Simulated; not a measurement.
# Ta2Re: one candidate structure, part 3 of 3

Aim: relax Ta2Re from this start, anatase type (I4_1/amd, No. 141), and see where it ends.

DFT PBE, scalar-relativistic, plane waves, PAW. Earlier steps stand in the parts before.

## 4. Full relaxation

Input file input.yaml:

```yaml
crystal:
  lattice:
    - [-2.5852992513, 2.5852992513, 4.1684051081]
    - [2.5852992513, -2.5852992513, 4.1684051081]
    - [2.5852992513, 2.5852992513, -4.1684051081]
  atoms:
    - { symbol: Ta, position: [0.317605645, 0.317605645, 0.0] }
    - { symbol: Ta, position: [0.067605645, 0.567605645, 0.5] }
    - { symbol: Ta, position: [0.432394355, 0.932394355, 0.5] }
    - { symbol: Ta, position: [0.682394355, 0.682394355, 0.0] }
    - { symbol: Re, position: [0.0, 0.0, 0.0] }
    - { symbol: Re, position: [0.75, 0.25, 0.5] }
basis:
  ecutwfc: 420
kpoints:
  mp_grid: { grid: [10, 10, 10] }
hamiltonian:
  xc: pbe
scf:
  occupations: { method: gaussian, width: 0.1 }
output:
  forces: true
  stress: true
  eigenvalues: true
relax:
  adjacent_minimum: "off"
  f_tol: 0.01
  max_steps: 80
  cell: { stress_tol: 0.05 }
```

The run is started by

```bash
> dft run input.yaml --threads 1 --pin off --max-ram 2560MiB --backend cpu --events-out ev --progress --plain --runs-dir out
```

What it wrote:

```text
Warning: RAYON_NUM_THREADS=1 ignored (pool sized by the plan → 1); use --threads N
Engine: dft, aarch64-unknown-linux-gnu
Pseudopotentials: kind: paw
Pseudopotential: Ta, paw, valence charge 13, recommended cutoff 420 eV (normal), Ta.paw
Pseudopotential: Re, paw, valence charge 15, recommended cutoff 420 eV (normal), Re.paw
Functional definition: PBE
  parameter kappa = 0.804
  parameter beta = 0.06672455060314922
  exchange = pbe_x(kappa = kappa, mu = beta*pi^2/3)
  correlation = pbe_c(beta = beta)
Crystal: 6 atoms, lattice volume = 111.443 Å³
Basis set: ecut = 420 eV, 2221 PW (Γ), exchange–correlation on 80×80×80 points (8 copies of the dense FFT grid, shifted against one another)
Bands: 50, of which v1, the nominal top of the filled ones, is band 41 counted from 1 (40 counted from 0)
Symmetry: 16 space group operations
Space group: I41/amd (ITA 141), of the structure as read, at distance tolerance 4.8e-5 Å
k-points: 102 of 1000
Non-local potential: Ta, projectors of the file, l = 0: 3, l = 1: 2, l = 2: 2, l = 3: 1
Non-local potential: Re, projectors of the file, l = 0: 3, l = 1: 2, l = 2: 2, l = 3: 1
PAW form: soft (Blöchl's): semilocal exchange-correlation on the pseudo side does not see the compensation charge
PAW one-centre angular grid: Ta, 590 points (default); XC on 64 Gauss nodes
PAW one-centre angular grid: Re, 590 points (default); XC on 64 Gauss nodes
Initial density: superposition of atomic densities (neutral atoms: chi_scale 0, normalization atom), corrected by the library's trained network
Initial wavefunctions: pseudopotential atomic-orbital guess
Functional: x = pbe(κ = 0.804, μ = 0.2195149727645171), c = pbe(β = 0.06672455060314922)
SCF iter   1: F=—  HF=-61461.216813 eV  |F-HF|=—  |Δ(HF+E_count)|=         —  Δρ=7.04e-3  dr2=7.40e-2  ethr=1.77e-3  ⟨swp⟩=4.9  Hψ=17113  notcnv=0
preconditioner: auto → Kerker (q_TF=auto, 2.592 Å⁻¹)  [metal: Δε(μ)=0.001 eV  Ē_g=4.349 eV  σ=0.100 eV  W_gap=0.01  n_scr=34 (ndim 8)  ℏωp=20.5 eV  f_vac=0.000  D(μ)=6.58/eV (n_scr^D=60)]
SCF iter   2: F=—  HF=-61461.211781 eV  |F-HF|=—  |Δ(HF+E_count)|=   5.03e-3  Δρ=3.60e-3  dr2=1.64e-2  ethr=9.02e-5  ⟨swp⟩=1.4  Hψ=6005  notcnv=0
SCF iter   3: F=—  HF=-61461.210251 eV  |F-HF|=—  |Δ(HF+E_count)|=   1.53e-3  Δρ=4.99e-4  dr2=1.65e-4  ethr=2.00e-5  ⟨swp⟩=2.0  Hψ=6098  notcnv=0
SCF iter   4: F=—  HF=-61461.210278 eV  |F-HF|=—  |Δ(HF+E_count)|=   2.75e-5  Δρ=7.44e-5  dr2=7.13e-6  ethr=2.01e-7  ⟨swp⟩=2.1  Hψ=7081  notcnv=0
SCF iter   5: F=—  HF=-61461.210276 eV  |F-HF|=—  |Δ(HF+E_count)|=   1.77e-6  Δρ=1.61e-5  dr2=2.00e-7  ethr=8.70e-9  ⟨swp⟩=2.1  Hψ=6364  notcnv=0
SCF iter   6: F=-61461.210276 eV  HF=-61461.210276 eV  |F-HF|=5.68e-9  |Δ(HF+E_count)|=   4.70e-8  Δρ=2.60e-6  dr2=1.03e-8  ethr=1.22e-10  ⟨swp⟩=8.9  Hψ=19344  notcnv=0
SCF 1 converged in 6 iterations: F = -61461.210276 eV  dr2 = 1.03e-8
relax step   1: F+E_penalty+E_count = -61461.21027634 eV  Δ(F+E_penalty+E_count) = +0.000e0 eV  max|allowed force component| = 8.619e-2 eV/Å  Δτ_max = 0.0000 Å  P = +0.066 GPa  Ω = 111.443 Å³  (6 SCF iters, dr2 threshold 1.00e-7 eV, accepted)
Crystal: 6 atoms, lattice volume = 111.145 Å³
Basis set: ecut = 420 eV, 2165 PW (Γ), exchange–correlation on 80×80×80 points (8 copies of the dense FFT grid, shifted against one another)
Initial density: handed on by an earlier stage of this run
Initial wavefunctions: those handed on with the density
iter 1 solved again at ethr=7.11e-5 eV; its pass at ethr=3.10e-3 eV (dr2=5.83e-2 eV) is discarded
SCF iter   1: F=—  HF=-61461.216832 eV  |F-HF|=—  |Δ(HF+E_count)|=         —  Δρ=4.37e-3  dr2=5.82e-2  ethr=7.11e-5  ⟨swp⟩=1.0  Hψ=18075  notcnv=0
preconditioner: auto → Kerker (q_TF=auto, 2.593 Å⁻¹)  [metal: Δε(μ)=0.011 eV  Ē_g=4.340 eV  σ=0.100 eV  W_gap=0.06  n_scr=34 (ndim 8)  ℏωp=20.5 eV  f_vac=0.000  D(μ)=6.01/eV (n_scr^D=60)]
SCF iter   2: F=—  HF=-61461.212329 eV  |F-HF|=—  |Δ(HF+E_count)|=   4.50e-3  Δρ=2.12e-3  dr2=1.37e-2  ethr=7.10e-5  ⟨swp⟩=1.0  Hψ=5100  notcnv=0
SCF iter   3: F=—  HF=-61461.210896 eV  |F-HF|=—  |Δ(HF+E_count)|=   1.43e-3  Δρ=2.52e-4  dr2=6.83e-5  ethr=1.67e-5  ⟨swp⟩=2.0  Hψ=5501  notcnv=0
SCF iter   4: F=—  HF=-61461.210897 eV  |F-HF|=—  |Δ(HF+E_count)|=   1.84e-6  Δρ=3.76e-5  dr2=1.54e-6  ethr=8.33e-8  ⟨swp⟩=2.1  Hψ=8686  notcnv=0
iter 5 did not close the SCF: its close was put off for the readings that it lacked (scf_convergence_deferred on its scf_iter line)
SCF iter   5: F=-61461.210897 eV  HF=-61461.210897 eV  |F-HF|=3.01e-8  |Δ(HF+E_count)|=   2.30e-7  Δρ=8.31e-6  dr2=8.30e-8  ethr=1.88e-9  ⟨swp⟩=2.5  Hψ=8260  notcnv=0
SCF iter   6: F=-61461.210897 eV  HF=-61461.210897 eV  |F-HF|=1.81e-9  |Δ(HF+E_count)|=   1.80e-8  Δρ=2.17e-6  dr2=5.01e-9  ethr=1.01e-10  ⟨swp⟩=3.3  Hψ=18400  notcnv=0
SCF 2 converged in 6 iterations: F = -61461.210897 eV  dr2 = 5.01e-9
relax step   2: F+E_penalty+E_count = -61461.21089711 eV  Δ(F+E_penalty+E_count) = -6.208e-4 eV  max|allowed force component| = 6.797e-2 eV/Å  Δτ_max = 0.0169 Å  P = +0.266 GPa  Ω = 111.145 Å³  energy of the carried Pulay correction = +1.447e-4 eV  (6 SCF iters, dr2 threshold 4.64e-7 eV, accepted)
Crystal: 6 atoms, lattice volume = 111.532 Å³
iter 1 solved again at ethr=1.92e-5 eV; its pass at ethr=3.10e-3 eV (dr2=1.58e-2 eV) is discarded
SCF iter   1: F=—  HF=-61461.213347 eV  |F-HF|=—  |Δ(HF+E_count)|=         —  Δρ=2.24e-3  dr2=1.57e-2  ethr=1.92e-5  ⟨swp⟩=1.2  Hψ=17615  notcnv=0
preconditioner: auto → Kerker (q_TF=auto, 2.592 Å⁻¹)  [metal: Δε(μ)=0.002 eV  Ē_g=4.341 eV  σ=0.100 eV  W_gap=0.01  n_scr=34 (ndim 8)  ℏωp=20.5 eV  f_vac=0.000  D(μ)=6.37/eV (n_scr^D=60)]
SCF iter   2: F=—  HF=-61461.212183 eV  |F-HF|=—  |Δ(HF+E_count)|=   1.16e-3  Δρ=1.08e-3  dr2=3.62e-3  ethr=1.91e-5  ⟨swp⟩=1.0  Hψ=5100  notcnv=0
SCF iter   3: F=—  HF=-61461.211803 eV  |F-HF|=—  |Δ(HF+E_count)|=   3.81e-4  Δρ=1.34e-4  dr2=2.15e-5  ethr=4.41e-6  ⟨swp⟩=1.9  Hψ=5426  notcnv=0
SCF iter   4: F=—  HF=-61461.211802 eV  |F-HF|=—  |Δ(HF+E_count)|=   9.14e-7  Δρ=2.30e-5  dr2=4.69e-7  ethr=2.63e-8  ⟨swp⟩=2.2  Hψ=7462  notcnv=0
iter 5 did not close the SCF: its close was put off for the readings that it lacked (scf_convergence_deferred on its scf_iter line)
SCF iter   5: F=-61461.211802 eV  HF=-61461.211802 eV  |F-HF|=1.38e-8  |Δ(HF+E_count)|=   7.59e-8  Δρ=5.81e-6  dr2=4.16e-8  ethr=5.72e-10  ⟨swp⟩=2.6  Hψ=9023  notcnv=0
SCF iter   6: F=-61461.211802 eV  HF=-61461.211802 eV  |F-HF|=4.37e-10  |Δ(HF+E_count)|=   8.44e-9  Δρ=1.27e-6  dr2=1.51e-9  ethr=5.07e-11  ⟨swp⟩=3.1  Hψ=17654  notcnv=0
SCF 3 converged in 6 iterations: F = -61461.211802 eV  dr2 = 1.51e-9
relax step   3: F+E_penalty+E_count = -61461.21180155 eV  Δ(F+E_penalty+E_count) = -9.044e-4 eV  max|allowed force component| = 1.420e-3 eV/Å  Δτ_max = 0.0081 Å  P = -0.272 GPa  Ω = 111.532 Å³  energy of the carried Pulay correction = -4.339e-5 eV  (6 SCF iters, dr2 threshold 4.47e-7 eV, accepted)
Crystal: 6 atoms, lattice volume = 111.273 Å³
iter 1 solved again at ethr=1.87e-8 eV; its pass at ethr=3.10e-3 eV (dr2=1.53e-5 eV) is discarded
SCF iter   1: F=—  HF=-61461.212000 eV  |F-HF|=—  |Δ(HF+E_count)|=         —  Δρ=1.49e-4  dr2=1.95e-5  ethr=1.87e-8  ⟨swp⟩=3.0  Hψ=24351  notcnv=0
preconditioner: auto → Kerker (q_TF=auto, 2.593 Å⁻¹)  [metal: Δε(μ)=0.001 eV  Ē_g=4.348 eV  σ=0.100 eV  W_gap=0.01  n_scr=34 (ndim 8)  ℏωp=20.5 eV  f_vac=0.000  D(μ)=6.35/eV (n_scr^D=60)]
SCF iter   2: F=—  HF=-61461.211995 eV  |F-HF|=—  |Δ(HF+E_count)|=   4.97e-6  Δρ=8.77e-5  dr2=7.49e-6  ethr=1.87e-8  ⟨swp⟩=1.0  Hψ=5100  notcnv=0
iter 3 did not close the SCF: its close was put off for the readings that it lacked (scf_convergence_deferred on its scf_iter line)
SCF iter   3: F=-61461.211993 eV  HF=-61461.211993 eV  |F-HF|=8.88e-9  |Δ(HF+E_count)|=   1.72e-6  Δρ=9.27e-6  dr2=7.47e-8  ethr=9.14e-9  ⟨swp⟩=2.0  Hψ=6739  notcnv=0
iter 4 did not close the SCF: its close was put off for the readings that it lacked (scf_convergence_deferred on its scf_iter line)
SCF iter   4: F=-61461.211993 eV  HF=-61461.211993 eV  |F-HF|=8.29e-10  |Δ(HF+E_count)|=   1.08e-9  Δρ=2.01e-6  dr2=4.26e-9  ethr=9.11e-11  ⟨swp⟩=2.4  Hψ=7636  notcnv=0
iter 5 did not close the SCF: its close was put off for the readings that it lacked (scf_convergence_deferred on its scf_iter line)
SCF iter   5: F=-61461.211993 eV  HF=-61461.211993 eV  |F-HF|=7.28e-12  |Δ(HF+E_count)|=  3.35e-10  Δρ=4.22e-7  dr2=1.33e-10  ethr=5.19e-12  ⟨swp⟩=2.3  Hψ=7523  notcnv=0
SCF iter   6: F=-61461.211993 eV  HF=-61461.211993 eV  |F-HF|=1.46e-11  |Δ(HF+E_count)|=  2.18e-11  Δρ=6.70e-8  dr2=7.72e-12  ethr=1.00e-12  ⟨swp⟩=1.0  Hψ=10666  notcnv=0
SCF 4 converged in 6 iterations: F = -61461.211993 eV  dr2 = 7.72e-12
relax step   4: F+E_penalty+E_count = -61461.21199344 eV  Δ(F+E_penalty+E_count) = -1.919e-4 eV  max|allowed force component| = 1.546e-2 eV/Å  Δτ_max = 0.0007 Å  P = +0.199 GPa  Ω = 111.273 Å³  energy of the carried Pulay correction = +8.265e-5 eV  (6 SCF iters, dr2 threshold 3.86e-7 eV, accepted)
Crystal: 6 atoms, lattice volume = 111.372 Å³
Basis set: ecut = 420 eV, 2189 PW (Γ), exchange–correlation on 80×80×80 points (8 copies of the dense FFT grid, shifted against one another)
iter 1 solved again at ethr=2.62e-7 eV; its pass at ethr=3.10e-3 eV (dr2=2.15e-4 eV) is discarded
SCF iter   1: F=—  HF=-61461.212070 eV  |F-HF|=—  |Δ(HF+E_count)|=         —  Δρ=2.75e-4  dr2=2.10e-4  ethr=2.62e-7  ⟨swp⟩=1.8  Hψ=18589  notcnv=0
preconditioner: auto → Kerker (q_TF=auto, 2.593 Å⁻¹)  [metal: Δε(μ)=0.002 eV  Ē_g=4.343 eV  σ=0.100 eV  W_gap=0.01  n_scr=34 (ndim 8)  ℏωp=20.5 eV  f_vac=0.000  D(μ)=6.31/eV (n_scr^D=60)]
SCF iter   2: F=—  HF=-61461.212057 eV  |F-HF|=—  |Δ(HF+E_count)|=   1.24e-5  Δρ=1.36e-4  dr2=5.02e-5  ethr=2.56e-7  ⟨swp⟩=1.0  Hψ=5100  notcnv=0
SCF iter   3: F=—  HF=-61461.212046 eV  |F-HF|=—  |Δ(HF+E_count)|=   1.07e-5  Δρ=1.62e-5  dr2=3.21e-7  ethr=6.12e-8  ⟨swp⟩=1.6  Hψ=5248  notcnv=0
iter 4 did not close the SCF: its close was put off for the readings that it lacked (scf_convergence_deferred on its scf_iter line)
SCF iter   4: F=-61461.212046 eV  HF=-61461.212046 eV  |F-HF|=3.64e-9  |Δ(HF+E_count)|=   3.13e-8  Δρ=2.56e-6  dr2=7.76e-9  ethr=3.92e-10  ⟨swp⟩=2.0  Hψ=6847  notcnv=0
iter 5 did not close the SCF: its close was put off for the readings that it lacked (scf_convergence_deferred on its scf_iter line)
SCF iter   5: F=-61461.212046 eV  HF=-61461.212046 eV  |F-HF|=1.09e-10  |Δ(HF+E_count)|=   1.32e-9  Δρ=5.71e-7  dr2=3.44e-10  ethr=9.46e-12  ⟨swp⟩=2.4  Hψ=7839  notcnv=0
SCF iter   6: F=-61461.212046 eV  HF=-61461.212046 eV  |F-HF|=0.00e0  |Δ(HF+E_count)|=  7.28e-11  Δρ=1.25e-7  dr2=1.18e-11  ethr=1.00e-12  ⟨swp⟩=1.1  Hψ=11262  notcnv=0
SCF 5 converged in 6 iterations: F = -61461.212046 eV  dr2 = 1.18e-11
relax step   5: F+E_penalty+E_count = -61461.21204641 eV  Δ(F+E_penalty+E_count) = -5.297e-5 eV  max|allowed force component| = 2.401e-4 eV/Å  Δτ_max = 0.0013 Å  P = -0.000 GPa  Ω = 111.372 Å³  energy of the carried Pulay correction = +3.438e-5 eV  (6 SCF iters, dr2 threshold 1.13e-7 eV, accepted)
Initial wavefunctions: pseudopotential atomic-orbital guess (no wavefunctions were taken with the density)
iter 1 solved again at ethr=4.48e-8 eV; its pass at ethr=3.10e-3 eV (dr2=3.67e-5 eV) is discarded
SCF iter   1: F=—  HF=-61461.212009 eV  |F-HF|=—  |Δ(HF+E_count)|=         —  Δρ=2.39e-6  dr2=9.22e-10  ethr=4.48e-8  ⟨swp⟩=3.7  Hψ=31044  notcnv=0
eigensolver tolerance schedule: the retry pair's looser diagonalisation over-reported the residual by 39838.42 of it (diagonalisation noise at 1.36 of the residual, at the tolerance the schedule requests for it); recorded, not acted on — ethr = c·dr2/N_el stays at c = 1.0e-1
preconditioner: auto → Kerker (q_TF=auto, 2.593 Å⁻¹)  [metal: Δε(μ)=0.002 eV  Ē_g=4.343 eV  σ=0.100 eV  W_gap=0.01  n_scr=34 (ndim 8)  ℏωp=20.5 eV  f_vac=0.000  D(μ)=6.32/eV (n_scr^D=60)]
SCF iter   2: F=—  HF=-61461.212005 eV  |F-HF|=—  |Δ(HF+E_count)|=   3.41e-6  Δρ=1.30e-6  dr2=3.14e-10  ethr=1.12e-12  ⟨swp⟩=4.0  Hψ=12798  notcnv=0
iter 3 did not close the SCF: its close was put off for the readings that it lacked (scf_convergence_deferred on its scf_iter line)
SCF iter   3: F=-61461.212005 eV  HF=-61461.212005 eV  |F-HF|=7.28e-12  |Δ(HF+E_count)|=  8.00e-11  Δρ=4.38e-7  dr2=3.55e-11  ethr=1.00e-12  ⟨swp⟩=1.0  Hψ=5100  notcnv=0
iter 4 did not close the SCF: its close was put off for the readings that it lacked (scf_convergence_deferred on its scf_iter line)
SCF iter   4: F=-61461.212005 eV  HF=-61461.212005 eV  |F-HF|=1.46e-11  |Δ(HF+E_count)|=  3.64e-11  Δρ=3.60e-8  dr2=1.47e-12  ethr=1.00e-12  ⟨swp⟩=1.0  Hψ=5100  notcnv=0
iter 5 did not close the SCF: its close was put off for the readings that it lacked (scf_convergence_deferred on its scf_iter line)
SCF iter   5: F=-61461.212005 eV  HF=-61461.212005 eV  |F-HF|=7.28e-12  |Δ(HF+E_count)|=  2.91e-11  Δρ=1.88e-8  dr2=4.16e-13  ethr=1.00e-12  ⟨swp⟩=1.0  Hψ=5100  notcnv=0
iter 6 did not close the SCF: its close was put off for the readings that it lacked (scf_convergence_deferred on its scf_iter line)
SCF iter   6: F=-61461.212005 eV  HF=-61461.212005 eV  |F-HF|=7.28e-12  |Δ(HF+E_count)|=  2.91e-11  Δρ=8.74e-9  dr2=7.21e-14  ethr=1.00e-12  ⟨swp⟩=1.0  Hψ=5100  notcnv=0
SCF iter   7: F=-61461.212005 eV  HF=-61461.212005 eV  |F-HF|=1.46e-11  |Δ(HF+E_count)|=  2.18e-11  Δρ=2.58e-9  dr2=6.30e-15  ethr=1.00e-12  ⟨swp⟩=1.1  Hψ=10714  notcnv=0
SCF 6 converged in 7 iterations: F = -61461.212005 eV  dr2 = 6.30e-15
relax step   6: F+E_penalty+E_count = -61461.21200515 eV  Δ(F+E_penalty+E_count) = +4.126e-5 eV  max|allowed force component| = 2.390e-4 eV/Å  Δτ_max = 0.0000 Å  P = -0.001 GPa  Ω = 111.372 Å³  stress off target by 2.04e-3 GPa  SCF on the basis re-selected at this cell (its energy is not comparable with the rows above)  (7 SCF iters)
basis re-selected at this cell: Δ(F+E_penalty+E_count) = +4.126e-5 eV, ΔP = -0.000 GPa vs the last step (what re-selecting the basis moved, of the pressure what is left beyond the Pulay correction that the steps carried, after the strain that the cell walked since its last selection, with what the two solves' SCF thresholds leave and, on support functions, any second-order correction that the steps lacked; it is no measure of the basis error at this ecutwfc). This SCF's stress stands 2.04e-3 GPa from its target on what of the cell is left free (relax.cell.stress_tol is 5.00e-2 GPa) and its largest allowed force component is 2.39e-4 eV/Å (relax.f_tol is 1.00e-2 eV/Å): within both
SCF converged after 7 iterations
Free energy (F): -61461.212005 eV
Harris-Foulkes:  -61461.212005 eV  (|F-HF|=1.46e-11)
Internal energy: -61461.180417 eV  (E = F + TS)
E sigma→0 (E₀):  -61461.196211 eV
Entropy (-TS):   -0.031589 eV (-5.265 meV/atom)
Fermi energy:    18.444538 eV
--- Per-component energies (eV) ---
  E_band       = -754.445239
  E_kinetic    = 2539.988672
  E_local      = -4467.611885  (includes V_loc(G=0)·N_el)
  E_nonlocal   = 164.496645
  E_hartree    = 1583.603596
  E_xc         = -1676.781096
  E_vxc        = -1417.968419  (∫ρ·V_xc dr)
  E_paw        = -50906.293928  (= ΣΔE_a)
  E_vpaw       = -740.557903  (= ΣTr[D̂ρ^β])
  E_aug_tail   = 0.000462  (compensation charges beyond the density's cutoff)
  E_ewald      = -8698.582883
  E_smearing   = -0.031589  (= −TS)
  E_closure    = 0.000000  (closes the sum)
  Σ components = -61461.212005   (vs F -61461.212005, Δ=0.00e0)
--- Forces (eV/Å), atoms counted from 1 ---
  atom   1  Ta     0.00000000    -0.00000000     0.00023902
  atom   2  Ta     0.00000000    -0.00000000     0.00023902
  atom   3  Ta     0.00000000    -0.00000000    -0.00023902
  atom   4  Ta    -0.00000000    -0.00000000    -0.00023902
  atom   5  Re     0.00000000     0.00000000     0.00000000
  atom   6  Re     0.00000000     0.00000000     0.00000000
  max |Σ_I F_I| component: 3.04e-17 eV/Å
--- Stress (GPa, compression-positive) ---
        0.000118       0.000000       0.000000
        0.000000       0.000118       0.000000
        0.000000       0.000000      -0.002036
  P = ⅓ Tr σ = -0.0006 GPa (-0.006 kbar)
--- Band table (eV; the first three rows and the last of 102) ---
  k-point 0: bands = ["-60.9735", "-60.9674", "-49.2416", "-49.2150", "-49.1476", "-49.1473", "-23.0143", "-22.9842", "-22.9842", "-22.9378", "-22.9338", "-22.9338", "-16.2071", "-16.2071", "-15.9435", "-15.8355", "-15.7686", "-15.7686", "-15.6837", "-15.6276", "-15.6276", "-15.5450", "-15.2330", "-15.2330", "10.1803", "13.6288", "14.8713", "14.8713", "15.0414", "15.4058", "15.4101", "15.5437", "15.5437", "15.7190", "15.8339", "16.5334", "17.2394", "17.3610", "17.5507", "17.6574", "19.1411", "19.1411", "19.5334", "19.6522", "19.6522", "20.9671", "21.0777", "21.0777", "21.2059", "21.2538"]
  k-point 1: bands = ["-60.9733", "-60.9675", "-49.2393", "-49.2134", "-49.1496", "-49.1494", "-23.0155", "-22.9821", "-22.9804", "-22.9382", "-22.9321", "-22.9295", "-16.2076", "-16.1856", "-15.9193", "-15.8568", "-15.7702", "-15.7634", "-15.6842", "-15.6382", "-15.6376", "-15.5420", "-15.2507", "-15.2504", "10.3518", "13.7551", "14.6071", "14.7966", "14.9832", "15.3613", "15.3985", "15.4789", "15.5109", "15.7706", "16.2866", "16.5221", "17.1257", "17.3479", "17.7153", "17.7202", "18.8198", "19.2689", "19.4714", "19.6402", "19.9699", "20.9554", "20.9583", "21.1398", "21.1756", "21.2166"]
  k-point 2: bands = ["-60.9728", "-60.9679", "-49.2327", "-49.2089", "-49.1563", "-49.1544", "-23.0168", "-22.9791", "-22.9701", "-22.9367", "-22.9282", "-22.9198", "-16.2014", "-16.1238", "-15.9020", "-15.8577", "-15.7737", "-15.7636", "-15.6873", "-15.6641", "-15.6633", "-15.5366", "-15.3010", "-15.2993", "10.8493", "14.0800", "14.3178", "14.6701", "14.7374", "15.1409", "15.2500", "15.6401", "15.7122", "15.8394", "16.5103", "16.6840", "16.7688", "17.3415", "17.9991", "18.1784", "18.3968", "19.1157", "19.4420", "19.8523", "20.5135", "20.5919", "20.7730", "21.1570", "21.1850", "21.2447"]
  k-point 101: bands = ["-60.9704", "-60.9704", "-49.2292", "-49.2292", "-49.1466", "-49.1466", "-22.9955", "-22.9955", "-22.9759", "-22.9759", "-22.9229", "-22.9229", "-16.2155", "-16.2155", "-15.8888", "-15.8888", "-15.7419", "-15.7419", "-15.6441", "-15.6441", "-15.6168", "-15.6168", "-15.2331", "-15.2331", "12.8573", "12.8573", "13.6476", "13.6476", "14.8821", "14.8821", "15.1404", "15.1404", "15.7573", "15.7573", "16.6025", "16.6025", "16.6450", "16.6450", "18.1795", "18.1795", "19.1469", "19.1469", "19.8396", "19.8396", "19.8934", "19.8934", "20.2183", "20.2183", "20.4253", "20.4253"]
--- Relaxed structure (5 steps of the walk, 5 accepted, 1 SCFs on fresh bases) ---
  F+E_penalty+E_count = -61461.21200515 eV   max|allowed force component| = 2.390e-4 eV/Å   (the final SCF, on the basis selected at the relaxed cell)
  cell:  # Å, volume = 111.3719 Å³
    - [-2.5841544672050953, 2.5841544672050953, 4.169450865114139]
    - [2.5841544672050953, -2.5841544672050953, 4.169450865114139]
    - [2.5841544672050953, 2.5841544672050953, -4.169450865114139]
  atoms:
    - { symbol: Ta, position: [0.31873683985932727, 0.31873683985932727, -1.918127771780671e-36] }
    - { symbol: Ta, position: [0.06873683985932713, 0.5687368398593271, 0.5] }
    - { symbol: Ta, position: [0.43126316014067295, 0.9312631601406729, 0.5] }
    - { symbol: Ta, position: [0.681263160140673, 0.681263160140673, 7.661608681391467e-36] }
    - { symbol: Re, position: [-4.3350000154683285e-20, -4.3350000154683315e-20, -3.181575904614436e-35] }
    - { symbol: Re, position: [0.75, 0.25000000000000006, 0.5] }
```

Run time: 3.2 min. Hardware: 1 thread of Arm Neoverse V2, shared host; peak memory 0.67 GiB.

Step by step:

| step | E - E(step 1) (eV/cell) | largest force component (eV/Å) | pressure (GPa) | volume (Å³) |
| --- | --- | --- | --- | --- |
| 1 | 0.0000 | 0.0862 | 0.07 | 111.44 |
| 2 | -0.0006 | 0.0680 | 0.27 | 111.15 |
| 3 | -0.0015 | 0.0014 | -0.27 | 111.53 |
| 4 | -0.0017 | 0.0155 | 0.20 | 111.27 |
| 5 | -0.0018 | 0.0002 | 0.00 | 111.37 |
| 6 | -0.0017 | 0.0002 | 0.00 | 111.37 |

Step 1 is the start. Step 6 repeats the geometry before it on a plane-wave basis chosen anew for that cell, so its energy need not be comparable with the rows above.

Lengths and angles in the start's conventional setting:

|  | before | after | change |
| --- | --- | --- | --- |
| a (Å) | 5.171 | 5.168 | 0.0 % |
| b (Å) | 5.171 | 5.168 | 0.0 % |
| c (Å) | 8.337 | 8.339 | 0.0 % |
| volume (Å³/atom) | 18.57 | 18.56 | -0.1 % |
| shortest distance (Å) | 2.646 | 2.647 | 0.0 % |
| space group (0.01 Å) | I4_1/amd | I4_1/amd | same |

The run keeps the 16 symmetry operations of the start, so it could not have lowered the symmetry.

## 5. Results

What follows sums up all 3 parts. Changes of volume or cell count from the first structure of part 1.

Formation energies count from the elements, computed with the same settings in runs not shown here.

```
                          quantity                                                                      value
               cell (conventional)  a = 5.168 Å, b = 5.168 Å, c = 8.339 Å, α = 90.00°, β = 90.00°, γ = 90.00°
                       space group                                                         I4_1/amd (No. 141)
                            volume                                                              18.56 Å³/atom
                   gap on the mesh                                                               none (metal)
formation energy from the elements                                                             +0.660 eV/atom
```

What this shows: The space group stayed I4_1/amd, and from the first guess the volume went from 16.62 to 18.56 Å³/atom. The formation energy of +0.66 eV/atom is positive, so the elements lie lower than this structure; another structure of the compound can lie lower. Spin-orbit coupling is left out for Re, Ta.
